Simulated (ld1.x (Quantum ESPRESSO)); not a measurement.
**A PAW potential for Mg, from input to tests**

Aim: build the potential from the settings below, then test how well it stands in for the atom: other configurations, scattering, ghost states and the plane-wave cutoff that it needs.

Program: ld1.x (Quantum ESPRESSO) 7.5. Reference atom: PBE, scalar-relativistic, spherical and spin-unpolarised. All values are calculated.

### Step 1. Starting point

Typed settings, in words:

```
element                 : magnesium (Mg, Z = 12)
type                    : PAW
frozen core             : [He]
valence charge          : 10
reference configuration : 2s2 2p6 3s2 3p0
partial waves           : 2s (bound): rcut 0.95, rcutus 1.10 bohr; 3s (bound): rcut 0.95, rcutus 1.10 bohr; 2p (bound): rcut 1.05, rcutus 1.58 bohr; 3p (bound, empty): rcut 1.05, rcutus 1.58 bohr
local potential         : all-electron potential smoothed inside 0.85 bohr (lloc = -1)
core correction         : a·sin(br)/r model core inside 0.95 bohr
augmentation charge     : GAUSS, radius 0.80 bohr
```

The outer shells as boxes (Hund's rule for the drawing; the calculation is spin-unpolarised):

```
[He] core
2s [↑↓]
2p [↑↓][↑↓][↑↓]
3s [↑↓]
3p [  ][  ][  ]
```

An earlier all-electron run gives the scale for the radii.

All-electron outer shells of the reference configuration (PBE, scalar-relativistic, ld1.x):

| shell | level (eV) | outermost node (bohr) | outermost maximum (bohr) |
| --- | --- | --- | --- |
| 1s | -1259.65 | – | 0.09 |
| 2s | -79.85 | 0.18 | 0.54 |
| 2p | -46.61 | – | 0.48 |
| 3s | -4.70 | 0.90 | 2.56 |
| 3p | -1.33 | 0.96 | 3.46 |

### Step 2. The generation run

The input, Mg.in:

```
 &input
   title='Mg', zed=12., rel=1, dft='PBE', iswitch=3,
   config='[Ne] 3s2 3p0',
   nld=2, rlderiv=1.75, eminld=-8.0, emaxld=5.0, deld=0.04
 /
 &inputp
   pseudotype=3, lpaw=.true., tm=.true., lloc=-1, rcloc=0.85,
   nlcc=.true., rcore=0.95,
   which_augfun='GAUSS', rmatch_augfun=0.80,
   file_pseudopw='Mg.UPF', file_wfcaegen='ae.wfc', file_wfcncgen='nc.wfc', file_beta='beta', file_chi='chi', file_wfcusgen='us.wfc'
 /
4
2S  1  0   2.00   0.00  0.95  1.10  0.0
3S  2  0   2.00   0.00  0.95  1.10  0.0
2P  2  1   6.00   0.00  1.05  1.58  0.0
3P  3  1   0.00   0.00  1.05  1.58  0.0
 &test
   configts(1)='2s2 2p6 3s2 3p0'
 /
```

Command:

```
ld1.x < Mg.in > Mg.out
```

The output, Mg.out (without the banner and most projector matrices):

```text
     Program LD1 v.7.5
     --------------------------- All-electron run ----------------------------

     Mg
     scalar relativistic calculation

     atomic number is 12.00
     dft =PBE   lsd =0 sic =0 latt =0  beta=0.20 tr2=1.0E-14
     Exchange-correlation= PBE
                           (   1   4   3   4   0   0   0)
     mesh =1129 r(mesh) = 100.99726 a.u. xmin = -7.00 dx = 0.01250
     1 Ry =  13.60569312 eV, c = 137.03599908

     n l     nl                  e(Ry)          e(Ha)          e(eV)
     1 0     1S 1( 2.00)       -92.5826       -46.2913     -1259.6501
     2 0     2S 1( 2.00)        -5.8685        -2.9343       -79.8453
     2 1     2P 1( 6.00)        -3.4260        -1.7130       -46.6137
     3 0     3S 1( 2.00)        -0.3458        -0.1729        -4.7054
     3 1     3P 1( 0.00)        -0.0978        -0.0489        -1.3300

     final scf error:  8.8E-15 reached in  33 iterations

     Etot =    -400.560618 Ry,    -200.280309 Ha,   -5449.904849 eV

     Ekin =     401.022627 Ry,     200.511314 Ha,    5456.190804 eV
     Encl =    -960.774890 Ry,    -480.387445 Ha,  -13072.008314 eV
     Eh   =     191.866635 Ry,      95.933317 Ha,    2610.478556 eV
     Exc  =     -32.674991 Ry,     -16.337495 Ha,    -444.565895 eV

     normalization and overlap integrals

     s(1S/1S) =  1.000000  <r> =   0.1306  <r2> =    0.0230  r(max) =   0.0854
     s(2S/2S) =  1.000000  <r> =   0.6972  <r2> =    0.5856  r(max) =   0.5434
     s(2P/2P) =  1.000000  <r> =   0.6894  <r2> =    0.6113  r(max) =   0.4796
     s(3S/3S) =  1.000000  <r> =   3.1504  <r2> =   11.6544  r(max) =   2.5602
     s(3P/3P) =  1.000000  <r> =   4.5936  <r2> =   25.5117  r(max) =   3.4559

     ------------------------ End of All-electron run ------------------------

     --------------------- Generating PAW atomic setup --------------------

      Generating local potential from pseudized AE potential:
      Matching radius rcloc =   0.8500

      Local pseudo, rcloc= 0.852 Estimated cut-off energy=    33.19 Ry

      Computing core charge for nlcc:

       r > 0.95 : true rho core
       r < 0.95 : rho core = a sin(br)/r    a=   0.00  b=   3.11

      Integrated core pseudo-charge :   0.00
      Wfc-us  2S rcutus= 1.094  Estimated cut-off energy=    43.11 Ry
      Wfc-us  3S rcutus= 1.094  Estimated cut-off energy=    86.85 Ry
      Wfc-us  2P rcutus= 1.592  Estimated cut-off energy=    33.50 Ry
      Wfc-us  3P rcutus= 1.592  Estimated cut-off energy=    65.11 Ry

     Required augmentation: GAUSS   radius:    0.800000
     Message from routine us2paw:
     GAUSS augmentation functions are ususally harder than BESSEL; use BESSEL instead unless you have discontinuity in local potential

     Estimated PAW energy = -141.290356 Ryd

     The PAW screened D coefficients
     2.13206     0.99516     0.00000     0.00000
     0.99516     0.25096     0.00000     0.00000
     0.00000     0.00000    -3.24962    -0.08930
     0.00000     0.00000    -0.08930    -0.50777

     The PAW descreened D coefficients (US)
     2.90189     0.16250     0.00000     0.00000
     0.16250    -0.18037     0.00000     0.00000
     0.00000     0.00000    13.34652    -1.47761
     0.00000     0.00000    -1.47761    -2.75436

     ------------------- End of pseudopotential generation -------------------

     [... the all-electron block is printed once more ...]


     Computing logarithmic derivative in   1.74868
     Computing logarithmic derivative in   1.74868
     Computing the partial wave expansion
     R is outside the sphere for l=    0 j= 0.00
     R is outside the sphere for l=    0 j= 0.00
     R is outside the sphere for l=    1 j= 0.00
     R is outside the sphere for l=    1 j= 0.00

     ---------------------- Testing the pseudopotential ----------------------

     Mg
     scalar relativistic calculation

     atomic number is 12.00   valence charge is 10.00
     dft = SLA  PW   PBX  PBC   lsd =0 sic =0 latt =0  beta=0.20 tr2=1.0E-14
     mesh =1129 r(mesh) = 100.99726 xmin = -7.00 dx = 0.01250

     n l     nl             e AE (Ry)        e PS (Ry)    De AE-PS (Ry)
     1 0     2S   1( 2.00)       -5.86852       -5.86847       -0.00005
     2 1     2P   1( 6.00)       -3.42605       -3.42600       -0.00005
     2 0     3S   1( 2.00)       -0.34584       -0.34584       -0.00001
     3 1     3P   1( 0.00)       -0.09776       -0.09776       -0.00000

     eps = 1.1E-15  iter =  6

     Etot =    -400.560618 Ry,    -200.280309 Ha,   -5449.904849 eV
     Etotps =  -141.290334 Ry,     -70.645167 Ha,   -1922.352921 eV

     Ekin =     130.971905 Ry,      65.485953 Ha,    1781.963551 eV
     Encl =    -338.303917 Ry,    -169.151958 Ha,   -4602.859271 eV
     Ehrt =      98.716767 Ry,      49.358383 Ha,    1343.110034 eV
     Ecxc =     -32.675089 Ry,     -16.337545 Ha,    -444.567235 eV
     (Ecc =      -0.000001 Ry,      -0.000000 Ha,      -0.000012 eV)

     ---------------------- End of pseudopotential test ----------------------
```

Run time: 1.2 s. Hardware: 1 thread of Neoverse-V2, shared host. This counts the later configuration tests of the new file too.

Partial waves on a coarse radial grid (AE all-electron, PS pseudo):

```
r (bohr)    3s AE    3s PS
   0.079   0.1201  -0.1098
   0.158   0.0282  -0.2071
   0.237  -0.0910  -0.2814
   0.316  -0.1807  -0.3260
   0.395  -0.2296  -0.3390
   0.474  -0.2420  -0.3225
   0.553  -0.2260  -0.2825
   0.632  -0.1902  -0.2263
   0.711  -0.1415  -0.1614
   0.790  -0.0851  -0.0939
   0.869  -0.0250  -0.0277
   0.948   0.0361   0.0357
   1.027   0.0961   0.0961
   1.106   0.1539   0.1539
   1.185   0.2084   0.2084
   1.264   0.2593   0.2593
   1.343   0.3062   0.3062
   1.422   0.3489   0.3489
   1.501   0.3876   0.3876
   1.580   0.4222   0.4222
   1.659   0.4530   0.4530
   1.738   0.4802   0.4802
   1.817   0.5040   0.5040
   1.896   0.5248   0.5248
   1.975   0.5426   0.5426
   2.054   0.5577   0.5577
```

### Step 3. Testing the new file in other configurations

The input, Mg.test.in:

```
 &input
   title='Mg', zed=12., rel=1, dft='PBE', iswitch=2,
   config='[Ne] 3s2 3p0'
 /
 &test
   file_pseudo='Mg.UPF', nconf=8,
   configts(1)='2s2 2p6 3s2 3p0',
   configts(2)='2s2 2p6 3s1 3p0',
   configts(3)='2s2 2p6 3s0 3p0',
   configts(4)='2s2 2p6 3s1.5 3p0',
   configts(5)='2s2 2p6 3s0 3p2',
   configts(6)='2s1 2p6 3s2 3p0',
   configts(7)='2s2 2p5 3s2 3p0',
   configts(8)='2s2 2p6 3s1 3p1'
 /
```

Command:

```
ld1.x < Mg.test.in > Mg.test.out
```

Mg.test.out, the pseudopotential blocks, each with the warnings that came before it:

```text
     ---------------------- Testing the pseudopotential ----------------------

     Mg
     scalar relativistic calculation

     atomic number is 12.00   valence charge is 10.00
     dft =SLA  PW   PBX  PBC   lsd =0 sic =0 latt =0  beta=0.20 tr2=1.0E-14
     mesh =1129 r(mesh) = 100.99726 xmin = -7.00 dx = 0.01250

     n l     nl             e AE (Ry)        e PS (Ry)    De AE-PS (Ry)
     1 0     2S   1( 2.00)       -5.86852       -5.86847       -0.00005
     2 1     2P   1( 6.00)       -3.42605       -3.42600       -0.00005
     2 0     3S   1( 2.00)       -0.34584       -0.34584       -0.00001
     3 1     3P   1( 0.00)       -0.09776       -0.09776       -0.00000

     eps = 1.1E-15  iter =  6

     Etot =    -400.560618 Ry,    -200.280309 Ha,   -5449.904849 eV
     Etotps =  -141.290334 Ry,     -70.645167 Ha,   -1922.352921 eV

     Ekin =     130.971905 Ry,      65.485953 Ha,    1781.963551 eV
     Encl =    -338.303917 Ry,    -169.151958 Ha,   -4602.859271 eV
     Ehrt =      98.716767 Ry,      49.358383 Ha,    1343.110034 eV
     Ecxc =     -32.675089 Ry,     -16.337545 Ha,    -444.567235 eV
     (Ecc =      -0.000001 Ry,      -0.000000 Ha,      -0.000012 eV)

     ---------------------- End of pseudopotential test ----------------------

     ---------------------- Testing the pseudopotential ----------------------

     Mg
     [...]
     n l     nl             e AE (Ry)        e PS (Ry)    De AE-PS (Ry)
     1 0     2S   1( 2.00)       -6.53511       -6.53527        0.00016
     2 1     2P   1( 6.00)       -4.09209       -4.09238        0.00029
     2 0     3S   1( 1.00)       -0.83627       -0.83625       -0.00002
     3 1     3P   1( 0.00)       -0.51801       -0.51837        0.00035

     eps = 6.4E-15  iter =  9

     Etot =    -399.975562 Ry,    -199.987781 Ha,   -5441.944747 eV
     Etotps =  -140.705277 Ry,     -70.352639 Ha,   -1914.392825 eV
     dEtot_ae =       0.585057 Ry
     dEtot_ps =       0.585056 Ry,   Delta E=       0.000000 Ry

     [...]
     ---------------------- End of pseudopotential test ----------------------

     ---------------------- Testing the pseudopotential ----------------------

     Mg
     [...]
     n l     nl             e AE (Ry)        e PS (Ry)    De AE-PS (Ry)
     1 0     2S   1( 2.00)       -7.34754       -7.34804        0.00050
     2 1     2P   1( 6.00)       -4.90276       -4.90368        0.00092
     2 0     3S   1( 0.00)       -1.34541       -1.34536       -0.00005
     3 1     3P   1( 0.00)       -0.94730       -0.95270        0.00540  !

     eps = 6.5E-15  iter = 11

     Etot =    -398.871176 Ry,    -199.435588 Ha,   -5426.918820 eV
     Etotps =  -139.600902 Ry,     -69.800451 Ha,   -1899.367038 eV
     dEtot_ae =       1.689442 Ry
     dEtot_ps =       1.689431 Ry,   Delta E=       0.000011 Ry

     [...]
     ---------------------- End of pseudopotential test ----------------------

     ---------------------- Testing the pseudopotential ----------------------

     Mg
     [...]
     n l     nl             e AE (Ry)        e PS (Ry)    De AE-PS (Ry)
     1 0     2S   1( 2.00)       -6.18174       -6.18177        0.00003
     2 1     2P   1( 6.00)       -3.73906       -3.73914        0.00008
     2 0     3S   1( 1.50)       -0.58208       -0.58207       -0.00001
     3 1     3P   1( 0.00)       -0.29702       -0.29707        0.00005

     eps = 1.3E-15  iter = 10

     Etot =    -400.329531 Ry,    -200.164766 Ha,   -5446.760749 eV
     Etotps =  -141.059247 Ry,     -70.529623 Ha,   -1919.208825 eV
     dEtot_ae =       0.231087 Ry
     dEtot_ps =       0.231087 Ry,   Delta E=       0.000000 Ry

     [...]
     ---------------------- End of pseudopotential test ----------------------

     ---------------------- Testing the pseudopotential ----------------------

     Mg
     [...]
     n l     nl             e AE (Ry)        e PS (Ry)    De AE-PS (Ry)
     1 0     2S   1( 2.00)       -6.15736       -6.13278       -0.02458  !
     2 1     2P   1( 6.00)       -3.71288       -3.68359       -0.02929  !
     2 0     3S   1( 0.00)       -0.47341       -0.46857       -0.00484
     3 1     3P   1( 2.00)       -0.19565       -0.19519       -0.00046

     eps = 9.0E-15  iter = 16

     Etot =    -400.032668 Ry,    -200.016334 Ha,   -5442.721724 eV
     Etotps =  -140.764804 Ry,     -70.382402 Ha,   -1915.202731 eV
     dEtot_ae =       0.527950 Ry
     dEtot_ps =       0.525529 Ry,   Delta E=       0.002421 Ry

     [...]
     ---------------------- End of pseudopotential test ----------------------

     BEWARE! Errors in PS-KS equations
     Warning: n=1, l=0 expected 0 nodes, found 1
     Warning: n=2, l=0 expected 1 nodes, found 2
     Warning: n=2, l=1 expected 0 nodes, found 1
     ---------------------- Testing the pseudopotential ----------------------

     Mg
     [...]
     n l     nl             e AE (Ry)        e PS (Ry)    De AE-PS (Ry)
     1 0     2S   1( 1.00)       -7.61916       -7.86196        0.24280  !
     2 1     2P   1( 6.00)       -5.19258       -5.19258        0.00000
     2 0     3S   1( 2.00)       -1.04357       -1.05911        0.01554  !
     3 1     3P   1( 0.00)       -0.65925       -0.65925        0.00000

     eps = 1.3E-22  iter =  4

     Etot =    -393.837640 Ry,    -196.918820 Ha,   -5358.434074 eV
     Etotps =   -55.384807 Ry,     -27.692403 Ha,    -753.548681 eV
     dEtot_ae =       6.722978 Ry
     dEtot_ps =      85.905527 Ry,   Delta E=     -79.182549 Ry

     [...]
     ---------------------- End of pseudopotential test ----------------------

     BEWARE! Errors in PS-KS equations
     ---------------------- Testing the pseudopotential ----------------------

     Mg
     [...]
     n l     nl             e AE (Ry)        e PS (Ry)    De AE-PS (Ry)
     1 0     2S   1( 2.00)       -7.64802      -10.25112        2.60310  !
     2 1     2P   1( 5.00)       -5.23439       -5.23439        0.00000
     2 0     3S   1( 2.00)       -1.04395       -1.05901        0.01506  !
     3 1     3P   1( 0.00)       -0.66056       -0.66056        0.00000

     eps = 4.1E-25  iter =  6

     Etot =    -396.257874 Ry,    -198.128937 Ha,   -5391.363029 eV
     Etotps =   -63.041364 Ry,     -31.520682 Ha,    -857.721454 eV
     dEtot_ae =       4.302744 Ry
     dEtot_ps =      78.248969 Ry,   Delta E=     -73.946225 Ry

     [...]
     ---------------------- End of pseudopotential test ----------------------

     ---------------------- Testing the pseudopotential ----------------------

     Mg
     [...]
     n l     nl             e AE (Ry)        e PS (Ry)    De AE-PS (Ry)
     1 0     2S   1( 2.00)       -6.02101       -6.01750       -0.00351
     2 1     2P   1( 6.00)       -3.57762       -3.57307       -0.00455
     2 0     3S   1( 1.00)       -0.41683       -0.41615       -0.00068
     3 1     3P   1( 1.00)       -0.15220       -0.15226        0.00007

     eps = 2.6E-15  iter = 13

     Etot =    -400.304013 Ry,    -200.152006 Ha,   -5446.413551 eV
     Etotps =  -141.033972 Ry,     -70.516986 Ha,   -1918.864939 eV
     dEtot_ae =       0.256606 Ry
     dEtot_ps =       0.256362 Ry,   Delta E=       0.000244 Ry

     [...]
     ---------------------- End of pseudopotential test ----------------------
```

2 tests gave no usable energy difference (2s1 2p6 3s2 3p0; 2s2 2p5 3s2 3p0).

Energies count from the reference configuration 2s2 2p6 3s2 3p0; the error is all-electron less pseudo.

```csv
valence configuration,charge,ΔE all-electron (eV),error AE − PS (meV)
2s2 2p6 3s1 3p0,+1,7.960,0.0
2s2 2p6 3s0 3p0,+2,22.986,+0.1
2s2 2p6 3s1.5 3p0,+0.5,3.144,0.0
2s2 2p6 3s0 3p2,0,7.183,+33
2s2 2p6 3s1 3p1,0,3.491,+3.3
```

### Step 4. Does it scatter like the atom?

Taken from the files of the generation run. The phase is arctan(r·u′/u) with u = r·R, unwrapped, with energies in Ry. A pole is an energy at which the radial function vanishes at the test radius. The pseudo phase is shifted by a multiple of π to meet the all-electron one at the reference energy. Levels narrower than the energy grid can be missing from the poles. Left out: p, where the overlap operator is not positive , so their phases aren't trusted. The last column is the largest difference on the grid between −1 and +1 Ry.

| channel | radius (bohr) | reference (Ry) | poles AE | poles PS | window around the reference with phases within 0.05 rad (Ry) | largest difference near zero (rad) |
| --- | --- | --- | --- | --- | --- | --- |
| s | 1.75 | -0.35 | -5.73 | -5.73 | the whole range | 0.000 |

Phases (rad) along the scan:

```
E (Ry)    s AE    s PS
 -8.00   1.331   1.331
 -7.52   1.314   1.314
 -7.04   1.288   1.288
 -6.56   1.229   1.229
 -6.08   0.739   0.740
 -5.60  -1.657  -1.657
 -5.12  -1.761  -1.761
 -4.64  -1.801  -1.801
 -4.16  -1.830  -1.830
 -3.68  -1.857  -1.857
 -3.20  -1.885  -1.885
 -2.72  -1.917  -1.917
 -2.24  -1.955  -1.955
 -1.76  -2.003  -2.003
 -1.28  -2.066  -2.066
 -0.80  -2.155  -2.155
 -0.32  -2.285  -2.284
  0.16  -2.488  -2.488
  0.64  -2.816  -2.815
  1.12  -3.278  -3.278
  1.60  -3.736  -3.735
  2.08  -4.055  -4.054
  2.56  -4.254  -4.253
  3.04  -4.381  -4.380
  3.52  -4.468  -4.467
  4.00  -4.531  -4.530
  4.48  -4.579  -4.578
  4.96  -4.617  -4.616
```

### Step 5. Plane-wave convergence, by spherical Bessel functions

This step uses the generator's waves and projectors in a separate script. Basis: spherical Bessel functions vanishing at 20 bohr, q² up to the cutoff; potential fixed at the reference.

No cutoffs are read. The overlap operator is not positive in p (lowest eigenvalue -0.248), so the test is not defined there. The ghost test is not conclusive.

### Step 6. What came out

| quantity | value |
| --- | --- |
| cutoffs | not determined |
| bound ghosts | not determined |
| largest test error (AE − PS) | +33 meV, for 2s2 2p6 3s0 3p2 (2 tests unsolved) |
| largest phase difference near zero energy, channels read | 0.000 rad |
| lowest eigenvalue of the overlap (Bessel basis) | -0.248 (p) |

What this shows: The overlap operator is not positive definite in p, so a plane-wave run would break down once the basis is large enough. The worst unpolarised test, 2s2 2p6 3s0 3p2, is off by 33 meV on 7.2 eV; by total energies transferability rates as fair where solved. Of the tests 2 gave no usable energy difference, which is a warning in itself. No cutoffs are read. Ghosts could not be judged. Near zero energy the phases of the channels with partial waves that could be evaluated agree within 0.001 rad.
